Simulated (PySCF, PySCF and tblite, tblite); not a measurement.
# C8H10: conformers and averaged spectra

Aim: find the conformers of C8H10 (`CCc1ccccc1`), weigh them, and average their properties.

Computed with tblite 0.8.0 (tight binding) and PySCF 2.14.0 (DFT, with response routines of our own); each step states its level. Atoms count from 0 throughout.

## 1. The starting structure

18 atoms, charge 0, multiplicity 1; geometry from: MMFF94s geometry.

Bonds of the start (Å): C0–C1 1.52, C0–H10 1.11, C0–H8 1.10, C0–H9 1.10, C1–C2 1.52, C1–H11 1.09, C1–H12 1.09, C2–C3 1.40, C2–C7 1.39, C3–C4 1.40, C3–H13 1.08, C4–C5 1.39, C4–H14 1.09, C5–C6 1.39, C5–H15 1.09, C6–C7 1.39, C6–H16 1.09, C7–H17 1.10.

## 2. GFN2-xTB relaxation, conformer 1

The job: settings as JSON, then the geometry in Å.

```
{"job": {"xc": "GFN2-xTB", "basis": "xTB", "kind": "relax"}, "charge": 0, "multiplicity": 1}
C     -2.392400    -0.016700     0.731100
C     -1.671800     0.321900    -0.568000
C     -0.169400     0.119000    -0.419000
C      0.637900     1.180500     0.007400
C      2.013800     0.985400     0.164400
C      2.580700    -0.251100    -0.136700
C      1.781700    -1.300600    -0.568000
C      0.410800    -1.114800    -0.701500
H     -2.231400    -1.059100     1.027700
H     -2.068900     0.623900     1.560200
H     -3.480600     0.134600     0.602400
H     -2.051900    -0.313100    -1.371500
H     -1.883400     1.354900    -0.839400
H      0.210800     2.142300     0.248300
H      2.638000     1.816800     0.497500
H      3.654400    -0.393500    -0.011300
H      2.225800    -2.266700    -0.785100
H     -0.212800    -1.957400    -1.038200
```

Command:

```sh
OMP_NUM_THREADS=1 python ens_run.py task.json out
```

One launch serves the whole session.

The program printed:

```text
step      E/eV     max force
  0    -604.44744    0.869
  1    -604.47418    0.335
  2    -604.48394    0.250
  3    -604.49054    0.182
  4    -604.49236    0.073
  5    -604.49297    0.064
  6    -604.49353    0.057
  7    -604.49403    0.045
  8    -604.49433    0.033
  9    -604.49433    0.033
 10    -604.49445    0.028
 11    -604.49467    0.028
 12    -604.49475    0.029
 13    -604.49488    0.023
 14    -604.49498    0.022
 15    -604.49510    0.028
 16    -604.49522    0.031
 17    -604.49533    0.029
 18    -604.49541    0.024
 19    -604.49547    0.021
 20    -604.49554    0.019
 21    -604.49561    0.022
 22    -604.49570    0.022
 23    -604.49582    0.032
 24    -604.49596    0.038
 25    -604.49606    0.025
 26    -604.49610    0.013
 27    -604.49613    0.013
 28    -604.49615    0.017
 29    -604.49619    0.021
 30    -604.49623    0.014
 31    -604.49627    0.014
 32    -604.49631    0.016
 33    -604.49636    0.026
 34    -604.49642    0.028
 35    -604.49647    0.018
 36    -604.49650    0.015
 37    -604.49652    0.012
 38    -604.49655    0.012
 39    -604.49656    0.009
 40    -604.49657    0.007
 41    -604.49658    0.006
 42    -604.49658    0.005
 43    -604.49658    0.004
 44    -604.49659    0.003
```

Gain 0.049 eV; displacement 0.04 Å root mean square.

## 3. DFT optimisation, start 1: PBE0-D3(BJ)/def2-SVP

The job: settings as JSON, then the geometry in Å.

```
{"job": {"kind": "geom", "xc": "PBE0", "basis": "def2-SVP", "d3": "d3bj", "grid": 1, "maxiter": 40}, "charge": 0, "multiplicity": 1}
C     -2.368321    -0.020671     0.736498
C     -1.663408     0.323013    -0.577163
C     -0.179598     0.130140    -0.442349
C      0.631616     1.167180    -0.000198
C      1.992266     0.979268     0.164776
C      2.561317    -0.252272    -0.110297
C      1.761674    -1.293370    -0.549489
C      0.401311    -1.102095    -0.712857
H     -2.174347    -1.055461     1.009993
H     -2.005361     0.618228     1.538545
H     -3.442843     0.118101     0.640832
H     -2.050361    -0.319004    -1.371267
H     -1.880171     1.360376    -0.840553
H      0.192187     2.131589     0.213693
H      2.610711     1.796151     0.507917
H      3.623846    -0.399872     0.016170
H      2.199527    -2.257148    -0.766118
H     -0.218804    -1.917835    -1.057779
```

The program printed:

```text
step      E/eV     max force
  0     -8443.52382   0.6807
  1     -8443.57568   0.1601
  2     -8443.57621   0.0073
```

Wall time 33 s (1 thread of Arm Neoverse V1, shared host); peak memory 0.64 GiB.

Gain 0.052 eV; displacement 0.03 Å root mean square.

## 4. Shieldings, conformer 1: PBE0/pcSseg-1

The job: settings as JSON, then the geometry in Å.

```
{"job": {"xc": "PBE0", "basis": "pcSseg-1", "kind": "nmr", "pop": true}, "charge": 0, "multiplicity": 1}
C     -2.406432    -0.017503     0.736807
C     -1.668293     0.317390    -0.556845
C     -0.179332     0.129072    -0.437654
C      0.643803     1.172395     0.002017
C      2.015714     0.986306     0.160738
C      2.590711    -0.252767    -0.118120
C      1.783095    -1.301061    -0.556968
C      0.411809    -1.109325    -0.713981
H     -2.230222    -1.063519     1.031682
H     -2.059595     0.619861     1.564843
H     -3.492483     0.127204     0.627248
H     -2.051973    -0.314994    -1.374006
H     -1.882833     1.359663    -0.843968
H      0.200177     2.148648     0.219485
H      2.640735     1.815753     0.501142
H      3.666624    -0.400173     0.002839
H      2.224803    -2.274984    -0.782597
H     -0.215067    -1.935646    -1.062309
```

The program printed:

```text
coarse grid: 14888 points
cycle   1  E = -310.3657797647  dE =  1.066e+00  |g| = 3.859e-01  |ddm| = 3.937e+00
cycle   2  E = -310.3660964629  dE = -3.167e-04  |g| = 4.031e-01  |ddm| = 9.680e-01
cycle   3  E = -310.4095634415  dE = -4.347e-02  |g| = 2.349e-02  |ddm| = 4.236e-01
cycle   4  E = -310.4095866428  dE = -2.320e-05  |g| = 2.021e-02  |ddm| = 4.261e-02
cycle   5  E = -310.4096830316  dE = -9.639e-05  |g| = 7.129e-03  |ddm| = 2.507e-02
cycle   6  E = -310.4096964747  dE = -1.344e-05  |g| = 1.436e-03  |ddm| = 7.767e-03
cycle   7  E = -310.4096969873  dE = -5.126e-07  |g| = 2.343e-04  |ddm| = 1.422e-03
final grid: 143384 points
cycle   8  E = -310.4583839656  dE = -3.763e-05  |g| = 7.861e-03  |ddm| = 4.635e-02
cycle   9  E = -310.4583816973  dE =  2.268e-06  |g| = 8.493e-03  |ddm| = 1.756e-02
cycle  10  E = -310.4584008224  dE = -1.913e-05  |g| = 7.764e-04  |ddm| = 9.049e-03
cycle  11  E = -310.4584009558  dE = -1.334e-07  |g| = 3.486e-04  |ddm| = 1.080e-03
cycle  12  E = -310.4584009887  dE = -3.289e-08  |g| = 5.395e-05  |ddm| = 3.558e-04
cycle  13  E = -310.4584009892  dE = -5.555e-10  |g| = 2.702e-05  |ddm| = 7.117e-05
converged SCF energy = -310.4584009892

GIAO shielding tensors (ppm)
atom      isotropic    diamagn.    paramagn.     s11        s22        s33       span
  0 C      163.061     246.183     -83.122    152.097    153.093    183.992     31.895
  1 C      150.862     245.043     -94.180    135.909    145.529    171.149     35.240
  2 C       33.832     260.783    -226.952    -63.946     -8.541    173.982    237.928
  3 C       50.468     251.844    -201.377    -55.357     43.799    162.961    218.319
  4 C       50.251     253.951    -203.700    -60.817     37.707    173.861    234.678
  5 C       53.083     254.091    -201.008    -56.639     39.474    176.415    233.054
  6 C       50.250     253.947    -203.697    -60.819     37.707    173.863    234.682
  7 C       50.452     251.786    -201.334    -55.414     43.754    163.017    218.432
  8 H       30.205      29.761       0.443     25.772     29.590     35.251      9.479
  9 H       30.205      29.781       0.424     25.780     29.586     35.250      9.471
 10 H       29.959      27.360       2.599     26.172     26.230     37.476     11.303
 11 H       28.796      30.476      -1.680     24.657     27.975     33.757      9.100
 12 H       28.801      30.496      -1.695     24.651     27.988     33.762      9.111
 13 H       23.963      32.936      -8.974     20.362     22.922     28.604      8.242
 14 H       23.851      29.982      -6.131     20.478     24.328     26.747      6.269
 15 H       23.957      29.252      -5.294     20.694     24.721     26.458      5.764
 16 H       23.851      29.916      -6.065     20.477     24.328     26.749      6.272
 17 H       23.962      32.888      -8.926     20.362     22.913     28.610      8.248
```

Wall time 23 s (1 thread of Arm Neoverse V1, shared host); peak memory 1 GiB.

This run: HOMO -7.00 eV, LUMO -0.15 eV; dipole 0.39 D.

## 5. Single-point energy, conformer 1: PBE0/def2-TZVP

Changed since step 4:

```diff
@@ -1,2 +1,2 @@
-{"job": {"xc": "PBE0", "basis": "pcSseg-1", "kind": "nmr", "pop": true}, "charge": 0, "multiplicity": 1}
+{"job": {"xc": "PBE0", "basis": "def2-TZVP", "kind": "sp"}, "charge": 0, "multiplicity": 1}
 C     -2.406432    -0.017503     0.736807
```

The program printed:

```text
coarse grid: 14888 points
cycle   1  E = -310.5737412575  dE =  1.051e+00  |g| = 4.249e-01  |ddm| = 3.345e+00
cycle   2  E = -310.5674092420  dE =  6.332e-03  |g| = 4.617e-01  |ddm| = 7.731e-01
cycle   3  E = -310.6240842102  dE = -5.667e-02  |g| = 3.152e-02  |ddm| = 4.594e-01
cycle   4  E = -310.6241738602  dE = -8.965e-05  |g| = 2.443e-02  |ddm| = 4.565e-02
cycle   5  E = -310.6243066029  dE = -1.327e-04  |g| = 9.013e-03  |ddm| = 2.384e-02
cycle   6  E = -310.6243277653  dE = -2.116e-05  |g| = 1.789e-03  |ddm| = 8.012e-03
cycle   7  E = -310.6243285607  dE = -7.954e-07  |g| = 4.139e-04  |ddm| = 1.641e-03
final grid: 143384 points
cycle   8  E = -310.6041321962  dE = -7.899e-05  |g| = 8.081e-03  |ddm| = 1.457e-01
cycle   9  E = -310.6041288419  dE =  3.354e-06  |g| = 8.707e-03  |ddm| = 1.514e-02
cycle  10  E = -310.6041486971  dE = -1.986e-05  |g| = 9.179e-04  |ddm| = 7.699e-03
cycle  11  E = -310.6041488385  dE = -1.414e-07  |g| = 5.637e-04  |ddm| = 1.118e-03
cycle  12  E = -310.6041489245  dE = -8.604e-08  |g| = 7.659e-05  |ddm| = 4.520e-04
cycle  13  E = -310.6041489258  dE = -1.300e-09  |g| = 2.774e-05  |ddm| = 1.124e-04
cycle  14  E = -310.6041489260  dE = -1.799e-10  |g| = 4.901e-06  |ddm| = 2.238e-05
converged SCF energy = -310.6041489260
```

Wall time 24 s (1 thread of Arm Neoverse V1, shared host); peak memory 1.1 GiB.

In short: HOMO -6.94 eV, LUMO -0.16 eV; dipole 0.38 D.

## 6. The ensemble: properties at PBE0/pcSseg-1

The job: settings as JSON, then the geometry in Å.

```
{"job": {"study": "conf", "smiles": "CCc1ccccc1", "search": {"seed": 5572, "n_embed": 90, "ff_keep": 14, "window": 4.0, "nmax": 5, "temps": [220, 260, 298.15, 340, 380], "t_ref": 298.15, "order": 0.002, "geom": true}, "level": {"nmr": {"xc": "PBE0", "basis": "pcSseg-1"}, "sp": {"xc": "PBE0", "basis": "def2-TZVP"}}, "kind": "conf"}, "charge": 0, "multiplicity": 1}
C     -2.406432    -0.017503     0.736807
C     -1.668293     0.317390    -0.556845
C     -0.179332     0.129072    -0.437654
C      0.643803     1.172395     0.002017
C      2.015714     0.986306     0.160738
C      2.590711    -0.252767    -0.118120
C      1.783095    -1.301061    -0.556968
C      0.411809    -1.109325    -0.713981
H     -2.230222    -1.063519     1.031682
H     -2.059595     0.619861     1.564843
H     -3.492483     0.127204     0.627248
H     -2.051973    -0.314994    -1.374006
H     -1.882833     1.359663    -0.843968
H      0.200177     2.148648     0.219485
H      2.640735     1.815753     0.501142
H      3.666624    -0.400173     0.002839
H      2.224803    -2.274984    -0.782597
H     -0.215067    -1.935646    -1.062309
```

The program printed:

```text
conformer  sym    E(xTB)   E(DFT)   G(298.15 K)  weight  dipole/D
    1     Cs      0.000    0.000    0.000   1.0000    0.380

mean shielding (ppm) by class
class atoms           220 K      260 K   298.15 K      340 K      380 K
  0 C  0            163.061    163.061    163.061    163.061    163.061
  1 C  1            150.862    150.862    150.862    150.862    150.862
  2 C  2             33.832     33.832     33.832     33.832     33.832
  3 C  3,7            50.46      50.46      50.46      50.46      50.46
  4 C  4,6           50.251     50.251     50.251     50.251     50.251
  5 C  5             53.083     53.083     53.083     53.083     53.083
  6 H  8,9,10        30.123     30.123     30.123     30.123     30.123
  7 H  11,12         28.798     28.798     28.798     28.798     28.798
  8 H  13,17         23.962     23.962     23.962     23.962     23.962
  9 H  14,16         23.851     23.851     23.851     23.851     23.851
 10 H  15            23.957     23.957     23.957     23.957     23.957
```

Wall time 48 s (1 thread of Arm Neoverse V1, shared host). This counts the runs that the step sums up.

The search (ETKDG and KDG, MMFF94s, GFN2-xTB) embedded 90 structures, kept 1 distinct ones after the force field and 1 after xTB; 1 was carried on (window 4.0 kcal/mol at the search's own energies). Energies: PBE0/def2-TZVP with D3(BJ).

Conformer by conformer (298 K):

```tsv
no.	group	mirror pair	ΔE xTB	ΔE DFT	ΔG	weight (%)	μ (D)	C0–C1–C2–C3 (°)	A, B, C (GHz)
1	Cs	no	0.00	0.00	0.00	100.0	0.38	-89	4.53, 1.47, 1.22
```

Energies in kcal/mol. ΔG holds xTB vibrations and rotation, symmetry numbers and mirror pairs.

Shifts against references run at the same level (1H TMS 31.27, 13C TMS 184.4 ppm of shielding), by class of atoms, at 298 K:

```tsv
atoms	environment	average
C2	substituted aromatic carbon	150.6
C4, C6	aromatic CH	134.2
C3, C7	aromatic CH	133.9
C5	aromatic CH	131.3
C1	sp3 CH2 on an aromatic ring	33.5
C0	methyl carbon	21.3
H14, H16	hydrogen on an aromatic CH	7.42
H15	hydrogen on an aromatic CH	7.31
H13, H17	hydrogen on an aromatic CH	7.30
H11, H12	hydrogen on an sp3 CH2 on an aromatic ring	2.47
H8, H9, H10	hydrogen on a methyl carbon	1.14
```

Effective distances for nuclear Overhauser effects, ⟨r⁻⁶⟩^(−1/6) over all pairs of two classes (Å): H14···H15 2.49; H8···H11 2.63; H11···H13 2.73; H13···H14 2.78; H8···H13 3.49.

## 7. Shieldings, conformer 1: PBE0/pcSseg-1 in cyclohexane

Changed since step 5:

```diff
@@ -1,2 +1,2 @@
-{"job": {"xc": "PBE0", "basis": "def2-TZVP", "kind": "sp"}, "charge": 0, "multiplicity": 1}
+{"job": {"xc": "PBE0", "basis": "pcSseg-1", "solvent": "cyclohexane", "kind": "nmr", "pop": false}, "charge": 0, "multiplicity": 1}
 C     -2.406432    -0.017503     0.736807
```

The program printed:

```text
coarse grid: 14888 points
cycle   1  E = -310.3689984442  dE =  1.063e+00  |g| = 3.796e-01  |ddm| = 3.938e+00
cycle   2  E = -310.3714229942  dE = -2.425e-03  |g| = 3.864e-01  |ddm| = 9.058e-01
cycle   3  E = -310.4113786844  dE = -3.996e-02  |g| = 2.165e-02  |ddm| = 3.880e-01
cycle   4  E = -310.4114302427  dE = -5.156e-05  |g| = 1.531e-02  |ddm| = 3.410e-02
cycle   5  E = -310.4114821842  dE = -5.194e-05  |g| = 5.914e-03  |ddm| = 1.818e-02
cycle   6  E = -310.4114910566  dE = -8.872e-06  |g| = 1.349e-03  |ddm| = 6.199e-03
final grid: 143384 points
cycle   7  E = -310.4601588905  dE = -3.766e-05  |g| = 8.020e-03  |ddm| = 4.740e-02
cycle   8  E = -310.4601564603  dE =  2.430e-06  |g| = 8.713e-03  |ddm| = 1.613e-02
cycle   9  E = -310.4601762469  dE = -1.979e-05  |g| = 8.026e-04  |ddm| = 7.920e-03
cycle  10  E = -310.4601763978  dE = -1.508e-07  |g| = 2.955e-04  |ddm| = 1.009e-03
cycle  11  E = -310.4601764209  dE = -2.317e-08  |g| = 7.181e-05  |ddm| = 3.410e-04
cycle  12  E = -310.4601764221  dE = -1.190e-09  |g| = 2.644e-05  |ddm| = 8.096e-05
cycle  13  E = -310.4601764223  dE = -1.680e-10  |g| = 3.599e-06  |ddm| = 2.506e-05
converged SCF energy = -310.4601764223

GIAO shielding tensors (ppm)
atom      isotropic    diamagn.    paramagn.     s11        s22        s33       span
  0 C      163.280     246.323     -83.044    152.278    153.212    184.349     32.071
  1 C      151.163     245.033     -93.870    136.467    145.538    171.484     35.016
  2 C       33.229     260.816    -227.586    -64.451     -9.994    174.134    238.585
  3 C       50.306     251.748    -201.442    -55.542     42.825    163.635    219.177
  4 C       50.175     253.981    -203.806    -60.950     37.016    174.459    235.409
  5 C       53.107     254.133    -201.026    -56.640     38.933    177.027    233.667
  6 C       50.179     253.979    -203.800    -60.946     37.019    174.463    235.409
  7 C       50.293     251.693    -201.400    -55.596     42.791    163.685    219.282
  8 H       30.198      29.756       0.442     25.754     29.579     35.263      9.509
  9 H       30.199      29.776       0.423     25.761     29.574     35.261      9.501
 10 H       29.921      27.311       2.611     26.121     26.177     37.467     11.346
 11 H       28.753      30.405      -1.652     24.600     27.913     33.746      9.147
 12 H       28.755      30.423      -1.668     24.592     27.923     33.750      9.158
 13 H       23.871      32.871      -9.000     20.244     22.869     28.499      8.255
 14 H       23.768      29.965      -6.197     20.376     24.282     26.646      6.270
 15 H       23.880      29.264      -5.384     20.597     24.685     26.359      5.762
 16 H       23.768      29.900      -6.132     20.375     24.282     26.647      6.273
 17 H       23.870      32.825      -8.955     20.245     22.859     28.506      8.260
```

Run time: 23 s. Hardware: 1 thread of Arm Neoverse V1, shared host; peak memory 1 GiB.

Key values: HOMO -7.01 eV, LUMO -0.16 eV; dipole 0.46 D.

(Continued in part 2 of 3.)
